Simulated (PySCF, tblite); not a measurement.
# C5H9NS: diradical character, part 3 of 4

tblite 0.8.0 and PySCF 2.14.0. Atoms count from 0.

## Step 13: Diradical character (C₅H₉NS (triplet)): CASSCF and SC-NEVPT2/def2-SVP (4,4), geometry of multiplicity 3

The job: settings as JSON, then the geometry in Å.

```
{"job": {"kind": "cas", "basis": "def2-SVP", "active": "natural", "max": 6}, "charge": 0, "high_spin_multiplicity": 3}
C      2.899926    -0.834198     0.239040
N      1.859390     0.068808     0.611921
C      0.899393     0.275556    -0.246633
C     -0.167149     1.148668     0.037743
C     -1.274260     1.403481    -0.875073
S     -2.669489     0.393862    -1.030792
C     -2.672865    -0.536016     0.515101
H      2.785250    -1.283160    -0.768437
H      2.966256    -1.649120     0.981489
H      3.873518    -0.314800     0.283048
H      0.891254    -0.235278    -1.231154
H     -0.130582     1.638932     1.021244
H     -1.198017     2.152648    -1.670771
H     -2.826582     0.129145     1.376806
H     -3.512739    -1.240681     0.447657
H     -1.738501    -1.099953     0.645086
```

Level: CASSCF and SC-NEVPT2/def2-SVP spin states, gas phase.

The log of the run:

```text
start orbitals: natural orbitals of the high-spin HF determinant (converged)
active space: 4 electrons in 4 orbitals, 29 closed; orbitals optimised for multiplicities 3 1
macro   0  E = -646.1687529664  dE =  0.000e+00  |g| = 3.877e-02
macro   1  E = -646.1693491730  dE = -5.962e-04  |g| = 1.460e-02
macro   2  E = -646.1694397960  dE = -9.062e-05  |g| = 5.130e-03
macro   3  E = -646.1694450921  dE = -5.296e-06  |g| = 2.492e-03
macro   4  E = -646.1694466097  dE = -1.518e-06  |g| = 8.923e-04
macro   5  E = -646.1694469161  dE = -3.063e-07  |g| = 4.850e-04
macro   6  E = -646.1694469764  dE = -6.037e-08  |g| = 1.642e-04
CASSCF converged, mean energy = -646.1694469764
2S+1 = 3  root 0  E(CAS) = -646.17011941  E(NEVPT2) = -647.08784123  occupations 1.901 1.001 1.000 0.098
2S+1 = 3  root 1  E(CAS) = -646.02830884  E(NEVPT2) = -646.94688775  occupations 1.373 1.163 1.000 0.464
2S+1 = 1  root 0  E(CAS) = -646.16877454  E(NEVPT2) = -647.08890569  occupations 1.900 1.024 0.977 0.099
2S+1 = 1  root 1  E(CAS) = -646.02638173  E(NEVPT2) = -646.94545454  occupations 1.371 1.172 0.993 0.464
2S+1 = 1  root 2  E(CAS) = -645.98876714  E(NEVPT2) = -647.07010612  occupations 1.993 1.928 0.077 0.001
D(spin-spin) = -0.1526 cm-1, E/D = 0.008
D(spin-orbit) = 0.0556 cm-1, D(total) = -0.1496 cm-1, E/D = 0.112
```

It took 14 s on 1 thread of Arm Neoverse V1, shared host; peak memory 0.6 GiB.

Key values:

```
                   quantity          value
                 J (CASSCF)       148 cm⁻¹
                 J (NEVPT2)      -117 cm⁻¹
low less high spin (NEVPT2)  -0.7 kcal/mol
         diradical index y0           0.98
               zero-field D    -0.150 cm⁻¹
```

## Step 14: Diradical character (C5H9NS (triplet)): CASSCF and SC-NEVPT2/def2-SVP (2,2), geometry of multiplicity 3

The job, as its differences from that of step 13:

```diff
@@ -1,2 +1,2 @@
-{"job": {"kind": "cas", "basis": "def2-SVP", "active": "natural", "max": 6}, "charge": 0, "high_spin_multiplicity": 3}
+{"job": {"kind": "cas", "basis": "def2-SVP", "active": "magnetic"}, "charge": 0, "high_spin_multiplicity": 3}
 C      2.899926    -0.834198     0.239040
```

Method: CASSCF and SC-NEVPT2/def2-SVP spin states, gas phase.

The log of the run:

```text
start orbitals: natural orbitals of the high-spin HF determinant (converged)
active space: 2 electrons in 2 orbitals, 30 closed; orbitals optimised for multiplicities 3 1
macro   0  E = -646.1232370564  dE =  0.000e+00  |g| = 8.127e-02
macro   1  E = -646.1248034594  dE = -1.566e-03  |g| = 3.739e-02
macro   2  E = -646.1256858155  dE = -8.824e-04  |g| = 3.174e-02
macro   3  E = -646.1264309055  dE = -7.451e-04  |g| = 4.397e-02
macro   4  E = -646.1273525759  dE = -9.217e-04  |g| = 6.299e-02
macro   5  E = -646.1280717635  dE = -7.192e-04  |g| = 3.055e-02
macro   6  E = -646.1284274770  dE = -3.557e-04  |g| = 9.124e-03
macro   7  E = -646.1284484356  dE = -2.096e-05  |g| = 4.367e-03
macro   8  E = -646.1284533654  dE = -4.930e-06  |g| = 1.910e-03
macro   9  E = -646.1284538427  dE = -4.773e-07  |g| = 9.924e-04
macro  10  E = -646.1284539719  dE = -1.293e-07  |g| = 2.794e-04
macro  11  E = -646.1284539938  dE = -2.190e-08  |g| = 1.124e-04
CASSCF converged, mean energy = -646.1284539938
2S+1 = 3  root 0  E(CAS) = -646.12946343  E(NEVPT2) = -647.08539065  occupations 1.000 1.000
2S+1 = 1  root 0  E(CAS) = -646.12744456  E(NEVPT2) = -647.08646545  occupations 1.030 0.970
2S+1 = 1  root 1  E(CAS) = -645.96570624  E(NEVPT2) = -647.06252363  occupations 2.000 0.000
2S+1 = 1  root 2  E(CAS) = -645.89565753  E(NEVPT2) = -646.97889476  occupations 2.000 0.000
D(spin-spin) = -0.1669 cm-1, E/D = 0.017
D(spin-orbit) = 0.0657 cm-1, D(total) = -0.1653 cm-1, E/D = 0.118
```

It took 8.1 s on 1 thread of Arm Neoverse V1, shared host; peak memory 0.56 GiB.

From this job:

```
                   quantity          value
                 J (CASSCF)       222 cm⁻¹
                 J (NEVPT2)      -118 cm⁻¹
low less high spin (NEVPT2)  -0.7 kcal/mol
         diradical index y0           0.97
               zero-field D    -0.165 cm⁻¹
```

## Step 15: Diradical character (C5H9NS (triplet)): HF/def2-SVP, geometry of multiplicity 3

The job, as its differences from that of step 14:

```diff
@@ -1,2 +1,2 @@
-{"job": {"kind": "cas", "basis": "def2-SVP", "active": "magnetic"}, "charge": 0, "high_spin_multiplicity": 3}
+{"job": {"kind": "bs", "xc": "HF", "basis": "def2-SVP", "rks": true, "grid": 1}, "charge": 0, "high_spin_multiplicity": 3}
 C      2.899926    -0.834198     0.239040
```

Method: HF/def2-SVP high-spin, broken-symmetry and restricted single points, gas phase.

The log of the run:

```text
high-spin state, multiplicity 3
final grid: 127128 points
cycle   1  E = -646.0125869484  dE =  1.182e+00  |g| = 3.855e-01  |ddm| = 2.901e+00
cycle   2  E = -646.1196187704  dE = -1.070e-01  |g| = 1.831e-01  |ddm| = 6.049e-01
cycle   3  E = -646.1414751985  dE = -2.186e-02  |g| = 7.955e-02  |ddm| = 2.747e-01
cycle   4  E = -646.1498757651  dE = -8.401e-03  |g| = 3.971e-02  |ddm| = 1.445e-01
cycle   5  E = -646.1527861148  dE = -2.910e-03  |g| = 2.592e-02  |ddm| = 7.484e-02
cycle   6  E = -646.1552919397  dE = -2.506e-03  |g| = 1.233e-02  |ddm| = 9.894e-02
cycle   7  E = -646.1558325684  dE = -5.406e-04  |g| = 5.425e-03  |ddm| = 5.008e-02
cycle   8  E = -646.1559223307  dE = -8.976e-05  |g| = 2.676e-03  |ddm| = 1.770e-02
cycle   9  E = -646.1559467929  dE = -2.446e-05  |g| = 1.078e-03  |ddm| = 1.020e-02
cycle  10  E = -646.1559507810  dE = -3.988e-06  |g| = 3.735e-04  |ddm| = 4.762e-03
cycle  11  E = -646.1559510858  dE = -3.049e-07  |g| = 1.544e-04  |ddm| = 1.234e-03
cycle  12  E = -646.1559511340  dE = -4.815e-08  |g| = 6.371e-05  |ddm| = 4.799e-04
cycle  13  E = -646.1559511423  dE = -8.371e-09  |g| = 2.850e-05  |ddm| = 1.923e-04
converged SCF energy = -646.1559511423

broken-symmetry state, M_S = 0, start: spins of the second site flipped
final grid: 59584 points
cycle   1  E = -646.1439493774  dE = -2.082e-02  |g| = 6.645e-02  |ddm| = 2.295e-01
cycle   2  E = -646.1515329982  dE = -7.584e-03  |g| = 4.550e-02  |ddm| = 1.138e-01
cycle   3  E = -646.1579713678  dE = -6.438e-03  |g| = 2.113e-02  |ddm| = 1.530e-01
cycle   4  E = -646.1593063454  dE = -1.335e-03  |g| = 1.148e-02  |ddm| = 7.135e-02
cycle   5  E = -646.1596000218  dE = -2.937e-04  |g| = 4.769e-03  |ddm| = 3.374e-02
cycle   6  E = -646.1596715293  dE = -7.151e-05  |g| = 2.666e-03  |ddm| = 1.478e-02
cycle   7  E = -646.1596932909  dE = -2.176e-05  |g| = 9.031e-04  |ddm| = 1.015e-02
cycle   8  E = -646.1596959175  dE = -2.627e-06  |g| = 3.656e-04  |ddm| = 3.583e-03
cycle   9  E = -646.1596962359  dE = -3.184e-07  |g| = 1.590e-04  |ddm| = 1.312e-03
cycle  10  E = -646.1596962805  dE = -4.462e-08  |g| = 6.761e-05  |ddm| = 4.401e-04
cycle  11  E = -646.1596962900  dE = -9.517e-09  |g| = 2.264e-05  |ddm| = 2.266e-04
converged SCF energy = -646.1596962900

<S^2> high spin = 2.2246, broken symmetry = 1.2522
E(HS) - E(BS) = 821.96 cm-1
J_noodleman = -821.96 cm-1
J_unprojected = -410.98 cm-1
J_yamaguchi = -845.26 cm-1

restricted closed-shell singlet
final grid: 59584 points
cycle   1  E = -646.0176475512  dE = -6.835e-02  |g| = 4.011e-01  |ddm| = 1.592e+00
cycle   2  E = -646.0397876542  dE = -2.214e-02  |g| = 2.734e-01  |ddm| = 8.885e-01
cycle   3  E = -646.0588990420  dE = -1.911e-02  |g| = 2.896e-02  |ddm| = 3.391e-01
cycle   4  E = -646.0592744840  dE = -3.754e-04  |g| = 1.239e-02  |ddm| = 5.056e-02
cycle   5  E = -646.0595041510  dE = -2.297e-04  |g| = 6.390e-03  |ddm| = 4.877e-02
cycle   6  E = -646.0596018346  dE = -9.768e-05  |g| = 4.836e-03  |ddm| = 3.019e-02
cycle   7  E = -646.0596961310  dE = -9.430e-05  |g| = 4.487e-03  |ddm| = 3.183e-02
cycle   8  E = -646.0597504649  dE = -5.433e-05  |g| = 4.509e-03  |ddm| = 1.845e-02
cycle   9  E = -646.0596856738  dE =  6.479e-05  |g| = 4.483e-03  |ddm| = 2.207e-02
cycle  10  E = -646.0592187673  dE =  4.669e-04  |g| = 6.362e-03  |ddm| = 1.713e-01
cycle  11  E = -646.0593242176  dE = -1.055e-04  |g| = 5.834e-03  |ddm| = 4.143e-02
cycle  12  E = -646.0594240377  dE = -9.982e-05  |g| = 4.371e-03  |ddm| = 3.709e-02
cycle  13  E = -646.0582688296  dE =  1.155e-03  |g| = 3.292e-02  |ddm| = 5.075e-01
cycle  14  E = -646.0584168755  dE = -1.480e-04  |g| = 2.966e-02  |ddm| = 1.127e-01
cycle  15  E = -646.0584487599  dE = -3.188e-05  |g| = 2.719e-02  |ddm| = 1.312e-02
cycle  16  E = -646.0587532533  dE = -3.045e-04  |g| = 1.552e-02  |ddm| = 1.265e-01
cycle  17  E = -646.0584576342  dE =  2.956e-04  |g| = 2.298e-02  |ddm| = 1.938e-01
cycle  18  E = -646.0588890514  dE = -4.314e-04  |g| = 6.207e-03  |ddm| = 2.406e-01
cycle  19  E = -646.0585392802  dE =  3.498e-04  |g| = 1.614e-02  |ddm| = 2.424e-01
cycle  20  E = -646.0584926114  dE =  4.667e-05  |g| = 1.710e-02  |ddm| = 7.503e-02
cycle  21  E = -646.0585626035  dE = -6.999e-05  |g| = 4.905e-03  |ddm| = 6.504e-02
cycle  22  E = -646.0585574377  dE =  5.166e-06  |g| = 2.465e-03  |ddm| = 5.814e-02
cycle  23  E = -646.0585538821  dE =  3.556e-06  |g| = 1.664e-03  |ddm| = 4.464e-02
cycle  24  E = -646.0585524718  dE =  1.410e-06  |g| = 1.420e-03  |ddm| = 2.531e-02
cycle  25  E = -646.0585513635  dE =  1.108e-06  |g| = 1.060e-03  |ddm| = 2.798e-02
cycle  26  E = -646.0585504287  dE =  9.348e-07  |g| = 9.245e-04  |ddm| = 2.214e-02
cycle  27  E = -646.0585531787  dE = -2.750e-06  |g| = 3.423e-04  |ddm| = 5.182e-02
cycle  28  E = -646.0585582940  dE = -5.115e-06  |g| = 1.184e-03  |ddm| = 6.305e-02
cycle  29  E = -646.0585496380  dE =  8.656e-06  |g| = 7.637e-04  |ddm| = 1.320e-01
cycle  30  E = -646.0585453853  dE =  4.253e-06  |g| = 1.365e-03  |ddm| = 4.971e-02
cycle  31  E = -646.0585508145  dE = -5.429e-06  |g| = 5.434e-04  |ddm| = 7.130e-02
cycle  32  E = -646.0585505104  dE =  3.041e-07  |g| = 5.390e-04  |ddm| = 6.455e-03
cycle  33  E = -646.0585508169  dE = -3.065e-07  |g| = 5.177e-04  |ddm| = 6.311e-03
cycle  34  E = -646.0585509879  dE = -1.710e-07  |g| = 5.086e-04  |ddm| = 3.622e-03
cycle  35  E = -646.0585508934  dE =  9.445e-08  |g| = 5.094e-04  |ddm| = 2.038e-03
SCF not converged, last energy = -646.0585508934
restart with level shift 0.3
final grid: 59584 points
cycle   1  E = -646.0466964957  dE = -9.740e-02  |g| = 1.877e-01  |ddm| = 1.041e+00
cycle   2  E = -646.0558449884  dE = -9.148e-03  |g| = 6.319e-02  |ddm| = 2.533e-01
cycle   3  E = -646.0577658639  dE = -1.921e-03  |g| = 2.790e-02  |ddm| = 1.026e-01
cycle   4  E = -646.0586006930  dE = -8.348e-04  |g| = 1.666e-02  |ddm| = 7.805e-02
cycle   5  E = -646.0589632886  dE = -3.626e-04  |g| = 9.788e-03  |ddm| = 5.370e-02
cycle   6  E = -646.0591298441  dE = -1.666e-04  |g| = 5.744e-03  |ddm| = 4.011e-02
cycle   7  E = -646.0592011495  dE = -7.131e-05  |g| = 4.157e-03  |ddm| = 2.617e-02
cycle   8  E = -646.0592406580  dE = -3.951e-05  |g| = 3.535e-03  |ddm| = 1.669e-02
cycle   9  E = -646.0592738195  dE = -3.316e-05  |g| = 3.410e-03  |ddm| = 1.370e-02
cycle  10  E = -646.0592945925  dE = -2.077e-05  |g| = 3.427e-03  |ddm| = 8.417e-03
...
cycle  60  E = -646.0585514451  dE =  2.071e-07  |g| = 5.440e-04  |ddm| = 4.640e-03
cycle  61  E = -646.0585512153  dE =  2.298e-07  |g| = 5.836e-04  |ddm| = 4.807e-03
cycle  62  E = -646.0585505453  dE =  6.700e-07  |g| = 1.008e-03  |ddm| = 9.400e-03
cycle  63  E = -646.0585502270  dE =  3.183e-07  |g| = 9.134e-04  |ddm| = 7.678e-03
cycle  64  E = -646.0585507764  dE = -5.494e-07  |g| = 3.942e-04  |ddm| = 6.452e-03
cycle  65  E = -646.0585509386  dE = -1.622e-07  |g| = 4.409e-04  |ddm| = 4.042e-03
cycle  66  E = -646.0585511006  dE = -1.621e-07  |g| = 4.468e-04  |ddm| = 3.684e-03
cycle  67  E = -646.0585512761  dE = -1.754e-07  |g| = 5.910e-04  |ddm| = 5.094e-03
cycle  68  E = -646.0585514944  dE = -2.184e-07  |g| = 6.082e-04  |ddm| = 5.077e-03
cycle  69  E = -646.0585516999  dE = -2.054e-07  |g| = 7.539e-04  |ddm| = 5.957e-03
cycle  70  E = -646.0585517964  dE = -9.655e-08  |g| = 1.120e-04  |ddm| = 2.991e-03
SCF not converged, last energy = -646.0585517964
```

Run time: 22 s. Hardware: 1 thread of Arm Neoverse V1, shared host; peak memory 0.56 GiB.

The high-spin determinant is itself spin-contaminated (⟨S²⟩ 2.22 against 2.00), which the projection doesn't allow for.

The closed-shell SCF did not converge, so its energy is left aside; the high-spin and broken-symmetry states did.

Key values:

```
                     quantity          value
                J (Yamaguchi)      -845 cm⁻¹
low less high spin, projected  -5.4 kcal/mol
```

## Step 16: Diradical character (C5H9NS (triplet)): M06/def2-SVP, geometry of multiplicity 3

The job, as its differences from that of step 15:

```diff
@@ -1,2 +1,2 @@
-{"job": {"kind": "bs", "xc": "HF", "basis": "def2-SVP", "rks": true, "grid": 1}, "charge": 0, "high_spin_multiplicity": 3}
+{"job": {"kind": "bs", "xc": "M06", "basis": "def2-SVP", "rks": true, "grid": 2}, "charge": 0, "high_spin_multiplicity": 3}
 C      2.899926    -0.834198     0.239040
```

Level: M06/def2-SVP high-spin, broken-symmetry and restricted single points, gas phase.

The log of the run:

```text
high-spin state, multiplicity 3
final grid: 127128 points
cycle   1  E = -648.2413487474  dE = -4.922e-02  |g| = 8.344e-02  |ddm| = 6.314e-01
cycle   2  E = -648.2434789274  dE = -2.130e-03  |g| = 8.255e-02  |ddm| = 1.973e-01
cycle   3  E = -648.2474128401  dE = -3.934e-03  |g| = 1.958e-02  |ddm| = 1.059e-01
cycle   4  E = -648.2477964136  dE = -3.836e-04  |g| = 1.465e-02  |ddm| = 4.686e-02
cycle   5  E = -648.2479893962  dE = -1.930e-04  |g| = 5.688e-03  |ddm| = 2.834e-02
cycle   6  E = -648.2480164129  dE = -2.702e-05  |g| = 2.966e-03  |ddm| = 1.042e-02
cycle   7  E = -648.2480249098  dE = -8.497e-06  |g| = 9.859e-04  |ddm| = 6.202e-03
cycle   8  E = -648.2480259142  dE = -1.004e-06  |g| = 4.829e-04  |ddm| = 2.022e-03
cycle   9  E = -648.2480262304  dE = -3.161e-07  |g| = 2.002e-04  |ddm| = 1.230e-03
cycle  10  E = -648.2480262903  dE = -5.991e-08  |g| = 8.929e-05  |ddm| = 5.423e-04
cycle  11  E = -648.2480263028  dE = -1.254e-08  |g| = 4.311e-05  |ddm| = 2.799e-04
cycle  12  E = -648.2480263047  dE = -1.886e-09  |g| = 1.213e-05  |ddm| = 1.027e-04
converged SCF energy = -648.2480263047

broken-symmetry state, M_S = 0, start: spins of the second site flipped
final grid: 127128 points
cycle   1  E = -648.2469875845  dE = -5.160e-03  |g| = 1.982e-02  |ddm| = 1.344e-01
cycle   2  E = -648.2477550265  dE = -7.674e-04  |g| = 1.186e-02  |ddm| = 4.544e-02
cycle   3  E = -648.2478793263  dE = -1.243e-04  |g| = 1.384e-02  |ddm| = 3.032e-02
cycle   4  E = -648.2480168160  dE = -1.375e-04  |g| = 2.898e-03  |ddm| = 2.095e-02
cycle   5  E = -648.2480225415  dE = -5.726e-06  |g| = 1.502e-03  |ddm| = 5.516e-03
cycle   6  E = -648.2480249168  dE = -2.375e-06  |g| = 6.337e-04  |ddm| = 3.248e-03
cycle   7  E = -648.2480253363  dE = -4.196e-07  |g| = 1.855e-04  |ddm| = 1.325e-03
cycle   8  E = -648.2480254272  dE = -9.089e-08  |g| = 9.543e-05  |ddm| = 7.386e-04
cycle   9  E = -648.2480254390  dE = -1.175e-08  |g| = 4.244e-05  |ddm| = 2.370e-04
cycle  10  E = -648.2480254417  dE = -2.729e-09  |g| = 1.461e-05  |ddm| = 1.355e-04
converged SCF energy = -648.2480254417

<S^2> high spin = 2.0305, broken symmetry = 1.0331
E(HS) - E(BS) = -0.19 cm-1
J_noodleman = 0.19 cm-1
J_unprojected = 0.09 cm-1
J_yamaguchi = 0.19 cm-1

restricted closed-shell singlet
final grid: 127128 points
cycle   1  E = -647.2348128677  dE =  8.902e-01  |g| = 1.734e+00  |ddm| = 3.231e+00
cycle   2  E = -638.1392794718  dE =  9.096e+00  |g| = 4.753e+00  |ddm| = 1.012e+01
cycle   3  E = -647.8568184482  dE = -9.718e+00  |g| = 1.108e+00  |ddm| = 9.335e+00
cycle   4  E = -648.0532261000  dE = -1.964e-01  |g| = 6.539e-01  |ddm| = 1.524e+00
cycle   5  E = -648.1839761855  dE = -1.308e-01  |g| = 2.895e-01  |ddm| = 1.026e+00
cycle   6  E = -648.2138653334  dE = -2.989e-02  |g| = 1.039e-01  |ddm| = 6.002e-01
cycle   7  E = -648.2085178991  dE =  5.347e-03  |g| = 2.122e-01  |ddm| = 7.018e-01
cycle   8  E = -648.2156325041  dE = -7.115e-03  |g| = 1.474e-01  |ddm| = 1.249e-01
cycle   9  E = -648.2174806168  dE = -1.848e-03  |g| = 1.252e-01  |ddm| = 5.313e-02
cycle  10  E = -648.2220147889  dE = -4.534e-03  |g| = 3.222e-02  |ddm| = 2.124e-01
cycle  11  E = -648.2222894083  dE = -2.746e-04  |g| = 1.074e-02  |ddm| = 4.683e-02
cycle  12  E = -648.2223248542  dE = -3.545e-05  |g| = 8.817e-04  |ddm| = 1.999e-02
cycle  13  E = -648.2223250865  dE = -2.323e-07  |g| = 2.198e-04  |ddm| = 1.908e-03
cycle  14  E = -648.2223250982  dE = -1.171e-08  |g| = 1.218e-04  |ddm| = 4.174e-04
cycle  15  E = -648.2223251023  dE = -4.068e-09  |g| = 4.521e-05  |ddm| = 2.355e-04
converged SCF energy = -648.2223251023
```

Run time: 83 s. Hardware: 1 thread of Arm Neoverse V1, shared host; peak memory 0.64 GiB.

Key values:

```
                                                                           quantity          value
                                                                      J (Yamaguchi)         0 cm⁻¹
                                                      low less high spin, projected   0.0 kcal/mol
closed shell less high spin (no spin gap: the broken-symmetry state lies far lower)  16.1 kcal/mol
```

## Step 17: Diradical character (C5H9NS (triplet)): CAM-B3LYP/def2-SVP, geometry of multiplicity 3

The job, as its differences from that of step 16:

```diff
@@ -1,2 +1,2 @@
-{"job": {"kind": "bs", "xc": "M06", "basis": "def2-SVP", "rks": true, "grid": 2}, "charge": 0, "high_spin_multiplicity": 3}
+{"job": {"kind": "bs", "xc": "CAM-B3LYP", "basis": "def2-SVP", "rks": true, "grid": 1}, "charge": 0, "high_spin_multiplicity": 3}
 C      2.899926    -0.834198     0.239040
```

With the program's defaults for keys left out, this is: CAM-B3LYP/def2-SVP high-spin, broken-symmetry and restricted single points, gas phase.

The log of the run:

```text
high-spin state, multiplicity 3
final grid: 59584 points
cycle   1  E = -648.3176166316  dE = -3.301e-02  |g| = 7.406e-02  |ddm| = 4.969e-01
cycle   2  E = -648.3211259757  dE = -3.509e-03  |g| = 5.563e-02  |ddm| = 1.663e-01
cycle   3  E = -648.3231325055  dE = -2.007e-03  |g| = 1.580e-02  |ddm| = 6.507e-02
cycle   4  E = -648.3236887892  dE = -5.563e-04  |g| = 8.938e-03  |ddm| = 4.806e-02
cycle   5  E = -648.3238323386  dE = -1.435e-04  |g| = 2.971e-03  |ddm| = 2.338e-02
cycle   6  E = -648.3238520104  dE = -1.967e-05  |g| = 1.931e-03  |ddm| = 9.300e-03
cycle   7  E = -648.3238566139  dE = -4.604e-06  |g| = 7.138e-04  |ddm| = 4.048e-03
cycle   8  E = -648.3238579519  dE = -1.338e-06  |g| = 4.751e-04  |ddm| = 1.959e-03
cycle   9  E = -648.3238586641  dE = -7.121e-07  |g| = 1.885e-04  |ddm| = 1.992e-03
cycle  10  E = -648.3238587704  dE = -1.063e-07  |g| = 9.541e-05  |ddm| = 7.782e-04
cycle  11  E = -648.3238587878  dE = -1.740e-08  |g| = 3.222e-05  |ddm| = 3.431e-04
cycle  12  E = -648.3238587888  dE = -1.060e-09  |g| = 1.801e-05  |ddm| = 6.949e-05
converged SCF energy = -648.3238587888

broken-symmetry state, M_S = 0, start: spins of the second site flipped
final grid: 59584 points
cycle   1  E = -648.3227394327  dE = -6.051e-03  |g| = 2.569e-02  |ddm| = 1.418e-01
cycle   2  E = -648.3240868249  dE = -1.347e-03  |g| = 1.391e-02  |ddm| = 5.666e-02
cycle   3  E = -648.3246082123  dE = -5.214e-04  |g| = 1.027e-02  |ddm| = 4.879e-02
cycle   4  E = -648.3246977387  dE = -8.953e-05  |g| = 3.125e-03  |ddm| = 1.524e-02
cycle   5  E = -648.3247166173  dE = -1.888e-05  |g| = 1.291e-03  |ddm| = 9.291e-03
cycle   6  E = -648.3247197545  dE = -3.137e-06  |g| = 5.742e-04  |ddm| = 3.144e-03
cycle   7  E = -648.3247212254  dE = -1.471e-06  |g| = 2.911e-04  |ddm| = 2.938e-03
cycle   8  E = -648.3247214757  dE = -2.503e-07  |g| = 1.100e-04  |ddm| = 1.191e-03
cycle   9  E = -648.3247215241  dE = -4.842e-08  |g| = 5.884e-05  |ddm| = 6.178e-04
cycle  10  E = -648.3247215305  dE = -6.364e-09  |g| = 2.922e-05  |ddm| = 1.809e-04
converged SCF energy = -648.3247215305

<S^2> high spin = 2.0439, broken symmetry = 1.0498
E(HS) - E(BS) = 189.35 cm-1
J_noodleman = -189.35 cm-1
J_unprojected = -94.67 cm-1
J_yamaguchi = -190.48 cm-1

restricted closed-shell singlet
final grid: 59584 points
cycle   1  E = -647.4415052732  dE =  7.424e-01  |g| = 1.594e+00  |ddm| = 2.935e+00
cycle   2  E = -645.0795375239  dE =  2.362e+00  |g| = 3.234e+00  |ddm| = 4.783e+00
cycle   3  E = -648.0705042798  dE = -2.991e+00  |g| = 8.273e-01  |ddm| = 3.071e+00
cycle   4  E = -648.2336734363  dE = -1.632e-01  |g| = 3.524e-01  |ddm| = 7.891e-01
cycle   5  E = -648.2750136609  dE = -4.134e-02  |g| = 1.186e-01  |ddm| = 5.177e-01
cycle   6  E = -648.2821323996  dE = -7.119e-03  |g| = 7.636e-02  |ddm| = 3.561e-01
cycle   7  E = -648.2838865025  dE = -1.754e-03  |g| = 6.185e-02  |ddm| = 1.370e-01
cycle   8  E = -648.2848089921  dE = -9.225e-04  |g| = 5.005e-02  |ddm| = 8.448e-02
cycle   9  E = -648.2862418911  dE = -1.433e-03  |g| = 2.781e-02  |ddm| = 1.916e-01
cycle  10  E = -648.2866996793  dE = -4.578e-04  |g| = 6.638e-03  |ddm| = 1.454e-01
cycle  11  E = -648.2867163330  dE = -1.665e-05  |g| = 1.685e-03  |ddm| = 2.349e-02
cycle  12  E = -648.2867171754  dE = -8.424e-07  |g| = 8.426e-04  |ddm| = 3.940e-03
cycle  13  E = -648.2867174275  dE = -2.521e-07  |g| = 2.569e-04  |ddm| = 1.830e-03
cycle  14  E = -648.2867174445  dE = -1.700e-08  |g| = 1.647e-04  |ddm| = 1.014e-03
cycle  15  E = -648.2867174676  dE = -2.312e-08  |g| = 4.929e-05  |ddm| = 8.680e-04
cycle  16  E = -648.2867174690  dE = -1.437e-09  |g| = 1.200e-05  |ddm| = 2.651e-04
converged SCF energy = -648.2867174690
```

Run time: 38 s. Hardware: 1 thread of Arm Neoverse V1, shared host; peak memory 0.64 GiB.

In short:

```
                                                                           quantity          value
                                                                      J (Yamaguchi)      -190 cm⁻¹
                                                      low less high spin, projected  -1.1 kcal/mol
closed shell less high spin (no spin gap: the broken-symmetry state lies far lower)  23.3 kcal/mol
```

(Continued in part 4 of 4.)
